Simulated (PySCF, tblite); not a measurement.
**C₃H₈BN: geometry, infrared bands, NMR shifts and spin-spin couplings**

What infrared bands, NMR shifts and spin-spin couplings should C₃H₈BN (`NBC1CC1`) show?

Programs: tblite 0.8.0 and PySCF 2.14.0, with density-fitted response routines of our own. Each step states its level of theory. These are calculated values for one molecule in the gas phase, unless marked as measured. Atoms count from 0, in the outputs and in this text.

## 1. The molecule as given

13 atoms, charge 0, multiplicity 1; geometry from: force field or distance geometry start.

Bonds of the start (Å): N0–B1 1.53, B1–C2 1.58, C2–C3 1.50, C3–C4 1.50, C4–C2 1.53, N0–H5 1.02, N0–H6 1.05, B1–H7 1.20, C2–H8 1.11, C3–H9 1.12, C3–H10 1.10, C4–H11 1.11, C4–H12 1.12.

## 2. Relaxing the molecule with GFN2-xTB

What the job is given:

```
{"job": {"kind": "relax", "xc": "GFN2-xTB", "basis": "xTB"}, "charge": 0, "multiplicity": 1}
N      2.381900     0.217700     0.236200
B      0.981000    -0.083900     0.783600
C     -0.125500    -0.440400    -0.282700
C     -1.552500    -0.632000     0.148500
C     -1.145600     0.691900    -0.433800
H      2.941000    -0.623900     0.074400
H      2.199900     0.677100    -0.692800
H      0.656800     0.608900     1.708500
H      0.198000    -0.888400    -1.240100
H     -1.792000    -0.657700     1.239600
H     -2.152700    -1.325500    -0.462400
H     -1.485300     0.965500    -1.452100
H     -1.109500     1.491300     0.355300
```

On the command line:

```console
$ OMP_NUM_THREADS=1 python probes_run.py task.json out
```

The driver reads the jobs from task.json and runs them one after another.

The program printed:

```text
step      E/eV     max force
  0    -397.23618    2.297
  1    -397.43585    1.615
  2    -397.59209    0.975
  3    -397.61979    0.525
  4    -397.65500    0.453
  5    -397.67288    0.550
  6    -397.70983    0.723
  7    -397.73964    0.690
  8    -397.78521    0.642
  9    -397.83380    0.783
 10    -397.90066    1.037
 11    -397.98548    1.119
 12    -398.09551    0.980
 13    -398.21114    0.959
 14    -398.33199    1.085
 15    -398.44329    1.083
 16    -398.15442    5.205
 17    -398.53074    0.752
 18    -398.54479    0.714
 19    -398.58092    0.474
 20    -398.60825    0.558
 21    -398.63324    0.468
 22    -398.65348    0.270
 23    -398.65967    0.171
 24    -398.66423    0.216
 25    -398.66774    0.198
 26    -398.67274    0.188
 27    -398.67824    0.196
 28    -398.68335    0.174
 29    -398.68690    0.198
 30    -398.68940    0.161
 31    -398.69176    0.159
 32    -398.69442    0.151
 33    -398.69757    0.222
 34    -398.70122    0.243
 35    -398.70517    0.296
 36    -398.70833    0.302
 37    -398.71047    0.171
 38    -398.71191    0.119
 39    -398.71291    0.093
 40    -398.71384    0.111
 41    -398.71491    0.137
 42    -398.71598    0.103
 43    -398.71684    0.081
 44    -398.71732    0.044
 45    -398.71758    0.038
 46    -398.71782    0.045
 47    -398.71816    0.062
 48    -398.71857    0.053
 49    -398.71892    0.053
 50    -398.71915    0.044
 51    -398.71937    0.041
 52    -398.71969    0.059
 53    -398.72021    0.062
 54    -398.72081    0.057
 55    -398.72130    0.051
 56    -398.72170    0.049
 57    -398.72217    0.059
 58    -398.72289    0.075
 59    -398.72385    0.088
 60    -398.72483    0.115
 61    -398.72578    0.112
 62    -398.72682    0.086
 63    -398.72832    0.116
 64    -398.73030    0.131
 65    -398.73207    0.094
 66    -398.73298    0.098
 67    -398.73357    0.067
 68    -398.73405    0.061
 69    -398.73506    0.063
 70    -398.73559    0.057
 71    -398.73599    0.039
 72    -398.73616    0.047
 73    -398.73628    0.039
 74    -398.73649    0.037
 75    -398.73661    0.039
 76    -398.73673    0.031
 77    -398.73686    0.030
 78    -398.73705    0.047
 79    -398.73729    0.064
 80    -398.73755    0.067
 81    -398.73773    0.030
 82    -398.73783    0.029
 83    -398.73792    0.032
 84    -398.73801    0.042
 85    -398.73814    0.038
 86    -398.73823    0.021
 87    -398.73828    0.016
 88    -398.73831    0.013
 89    -398.73832    0.009
```

Hardware: 1 thread of Arm Neoverse N1, shared host.

Along the way: (not every step is listed)

```
step  energy from step 0 (eV)  largest force (eV/Å)
   0                   0.0000                2.2971
   1                  -0.1997                1.6148
   2                  -0.3559                0.9755
   3                  -0.3836                0.5245
   4                  -0.4188                0.4534
   5                  -0.4367                0.5496
   6                  -0.4737                0.7229
   7                  -0.5035                0.6897
   8                  -0.5490                0.6424
  15                  -1.2071                1.0833
  22                  -1.4173                0.2703
  29                  -1.4507                0.1985
  36                  -1.4721                0.3019
  43                  -1.4807                0.0809
  50                  -1.4830                0.0444
  57                  -1.4860                0.0585
  64                  -1.4941                0.1312
  71                  -1.4998                0.0387
  78                  -1.5009                0.0466
  84                  -1.5018                0.0418
  85                  -1.5020                0.0382
  86                  -1.5020                0.0211
  87                  -1.5021                0.0159
  88                  -1.5021                0.0126
  89                  -1.5021                0.0094
```

Close pairs (by a distance rule), those that changed most:

```
  bond  before (Å)  after (Å)  change (Å)
 N0–B1       1.534      1.384      -0.150
 N0–H6       1.052      1.007      -0.046
C4–H12       1.124      1.079      -0.045
 C3–H9       1.117      1.079      -0.038
C4–H11       1.108      1.080      -0.027
 B1–H7       1.200      1.173      -0.027
C3–H10       1.102      1.080      -0.022
 C2–C4       1.532      1.513      -0.019
```

The end geometry stands in the next job.

## 3. Infrared spectrum with GFN2-xTB

What the job is given:

```
{"job": {"kind": "ir", "xc": "GFN2-xTB", "basis": "xTB"}, "charge": 0, "multiplicity": 1}
N      2.318300    -0.102822     0.140329
B      1.022816     0.121870     0.571403
C     -0.169015    -0.124830    -0.407835
C     -1.490660    -0.651770     0.106171
C     -1.397431     0.756574    -0.360957
H      3.134998     0.032187     0.711577
H      2.543144    -0.422065    -0.787515
H      0.850292     0.495120     1.670208
H      0.083168    -0.471802    -1.406602
H     -1.580875    -0.833242     1.166405
H     -2.027040    -1.364321    -0.503386
H     -1.867123     1.023701    -1.296467
H     -1.424962     1.541887     0.378941
```

The program printed:

```text
mode    cm-1     km/mol
  1      74.0      6.01
  2     232.3      2.46
  3     253.0      0.30
  4     383.9      0.37
  5     571.1      1.47
  6     606.6    233.55
  7     764.6      2.94
  8     809.0      0.94
  9     813.7     35.73
 10     863.0     10.85
 11     897.1     13.39
 12     936.6      0.00
 13    1006.0     16.42
 14    1062.6      0.15
 15    1065.2      0.72
 16    1070.5     38.93
 17    1120.0     62.11
 18    1122.3      0.08
 19    1167.7      0.00
 20    1254.5      9.76
 21    1321.1     55.49
 22    1400.8    163.78
 23    1443.6      0.86
 24    1488.4      9.38
 25    1548.0    113.28
 26    2609.4    163.26
 27    3004.7     63.81
 28    3073.7     23.24
 29    3079.3     36.30
 30    3088.2     28.91
 31    3101.9     88.74
 32    3481.3      0.97
 33    3519.8      1.76
```

Which atoms move in the most intense modes:

| cm⁻¹ | km/mol | atoms |
| --- | --- | --- |
| 607 | 233.6 | H6 49 %, N0 22 %, H5 20 % |
| 1120 | 62.1 | B1 30 %, H8 17 %, C2 14 % |
| 1321 | 55.5 | B1 23 %, C2 19 %, N0 11 % |
| 1401 | 163.8 | B1 35 %, C2 21 % |
| 1548 | 113.3 | H6 39 %, H5 37 %, N0 18 % |
| 2609 | 163.3 | H7 92 % |
| 3005 | 63.8 | H8 92 % |
| 3102 | 88.7 | H12 39 %, H9 33 % |

## 4. Nuclear shieldings: PBE0/pcSseg-1

Same as in step 3 but for these lines:

```diff
@@ -1,2 +1,2 @@
-{"job": {"kind": "ir", "xc": "GFN2-xTB", "basis": "xTB"}, "charge": 0, "multiplicity": 1}
+{"job": {"kind": "nmr", "xc": "PBE0", "basis": "pcSseg-1"}, "charge": 0, "multiplicity": 1}
 N      2.318300    -0.102822     0.140329
```

With the program's defaults for keys left out, this is: GIAO PBE0/pcSseg-1 NMR shielding, non-relativistic, gas phase.

The program printed:

```text
coarse grid: 10368 points
cycle   1  E = -198.4091130470  dE =  5.760e-01  |g| = 4.328e-01  |ddm| = 3.002e+00
cycle   2  E = -198.4019828403  dE =  7.130e-03  |g| = 4.893e-01  |ddm| = 7.742e-01
cycle   3  E = -198.4588945322  dE = -5.691e-02  |g| = 4.464e-02  |ddm| = 4.117e-01
cycle   4  E = -198.4592782748  dE = -3.837e-04  |g| = 2.006e-02  |ddm| = 4.470e-02
cycle   5  E = -198.4593658868  dE = -8.761e-05  |g| = 6.233e-03  |ddm| = 1.724e-02
cycle   6  E = -198.4593739055  dE = -8.019e-06  |g| = 1.621e-03  |ddm| = 5.525e-03
final grid: 98800 points
cycle   7  E = -198.4843676710  dE = -2.961e-05  |g| = 8.776e-03  |ddm| = 2.453e-02
cycle   8  E = -198.4843595285  dE =  8.142e-06  |g| = 1.066e-02  |ddm| = 1.559e-02
cycle   9  E = -198.4843870059  dE = -2.748e-05  |g| = 3.535e-04  |ddm| = 8.258e-03
cycle  10  E = -198.4843870349  dE = -2.905e-08  |g| = 1.489e-04  |ddm| = 4.053e-04
cycle  11  E = -198.4843870397  dE = -4.740e-09  |g| = 5.041e-05  |ddm| = 1.376e-04
cycle  12  E = -198.4843870402  dE = -5.264e-10  |g| = 1.444e-05  |ddm| = 4.168e-05
converged SCF energy = -198.4843870402

GIAO shielding tensors (ppm)
atom      isotropic    diamagn.    paramagn.     s11        s22        s33       span
  0 N      157.362     315.574    -158.213     60.641    202.148    209.296    148.655
  1 B       59.147     193.681    -134.534     14.365     52.349    110.726     96.361
  2 C      179.880     251.770     -71.890    139.550    171.370    228.721     89.171
  3 C      181.693     251.769     -70.075    154.192    178.127    212.761     58.570
  4 C      181.715     251.775     -70.060    154.283    178.143    212.719     58.437
  5 H       27.617      29.110      -1.493     22.913     23.794     36.143     13.230
  6 H       27.557      31.344      -3.787     23.086     25.890     33.695     10.608
  7 H       27.451      31.115      -3.664     25.472     26.440     30.442      4.970
  8 H       31.986      33.507      -1.521     25.412     29.765     40.780     15.368
  9 H       31.310      31.405      -0.095     25.451     27.751     40.728     15.276
 10 H       31.107      30.780       0.327     25.361     26.973     40.987     15.627
 11 H       31.108      30.784       0.324     25.357     26.977     40.991     15.634
 12 H       31.312      31.409      -0.096     25.460     27.750     40.728     15.268
```

Run time: 23 s. Hardware: 1 thread of Arm Neoverse N1, shared host; peak memory 0.55 GiB.

The references, computed at this level on geometries of the same kind, shield at (ppm): 1H TMS 31.72, 13C TMS 186.9, 15N NH3 267.7, 11B BF3·OEt2 100.1. Their shielding less the atom's gives the shift. The references are single molecules in the gas phase, so shifts against H2O, NH3, PH3, H3PO4 or CFCl3 are not on the usual liquid scales and can be off by tens of ppm. Atoms listed in one row are averaged.

```
   atoms                               environment  σ (ppm)  δ (ppm)  δ scaled to CDCl3
      C2                three-membered-ring carbon    179.9      7.0                5.0
  C3, C4                three-membered-ring carbon    181.7      5.2                3.2
      H7        hydrogen on a boron bonded to C, N    27.45     4.27                  –
  H5, H6        hydrogen on a nitrogen bonded to B    27.59     4.13                  –
H10, H11  hydrogen on a three-membered-ring carbon    31.11     0.61               0.68
 H9, H12  hydrogen on a three-membered-ring carbon    31.31     0.41               0.49
      H8  hydrogen on a three-membered-ring carbon    31.99    -0.27              -0.15
      N0                 nitrogen bonded to B, 2 H    157.4    110.4                  –
      B1                   boron bonded to C, N, H     59.1     40.9                  –
```

The scaled column applies a straight-line fit of computed shieldings to shifts measured in CDCl3 (root-mean-square error 0.16 ppm for H, 1.9 ppm for C).

The run also stored atomic charges by several schemes (e):

| atoms | Mulliken | IAO | Hirshfeld | ESP fit |
| --- | --- | --- | --- | --- |
| N0 | -0.44 | -0.53 | -0.23 | -0.91 |
| B1 | 0.36 | 0.12 | 0.12 | 0.34 |
| C2 | -0.45 | -0.27 | -0.12 | -0.20 |
| C3, C4 | -0.21 | -0.28 | -0.09 | -0.31 |

Mayer bond orders: N0–B1 1.38, B1–C2 0.95, C2–C3 0.94, C3–C4 0.99, C4–C2 0.94.

Ring of atoms C2, C3, C4: NICS(0) -44.2, NICS(1) -8.3, NICS(1)zz -24.2 ppm (means of both faces).

In rings of three or four atoms NICS is ruled by the nearby σ bonds, so it says little on aromaticity.

The fields below are evaluated on a grid from the run's orbitals.

Frontier orbitals at PBE0/pcSseg-1, with the share of their density that lies nearest to each atom:

```csv
orbital,energy (eV),lies on
HOMO,-7.75,"N0 33 %; C2 23 %; C3, C4 about 10 % each"
LUMO,0.83,B1 43 %; H7 14 %; N0 13 %
```

ELF in a plane through or near 7 of the atoms.

Ten even steps from '0' (0.00) to '9' (1.00):
```
0000000000000000000000000000
0000000000000000000000000000
0000000000000000000000000000
0000000000000110000000000000
0000000010006997100000000000
0000004994019999300000000000
0000018998009999400000000000
0000007998007998200000000000
0000004896215434322100000000
0000477645649342667410000000
0002999958195864588731000000
0000999744143530256420000000
0000486104999400011110000000
0000000008999710000000000000
0000000029999820000000000000
0000000029999710000000000000
0000000003787200000000000000
0000000000000000000000000000
0000000000000000000000000000
0000000000000000000000000000
```
The map spans 11.6 Å across and 8.5 Å up, centred on the molecule. Atoms in the plane (x, y in Å): N0 (-2.3, 0.2), B1 (-1.1, -0.5), C2 (0.2, 0.4), H5 (-3.2, -0.3), H6 (-2.4, 1.2), H7 (-1.0, -1.6), H8 (0.1, 1.5).

On the surface of density 0.002 e/bohr³ the electrostatic potential runs from -0.67 V near N0 to 1.62 V near H5.

[end of part 1 of 2]
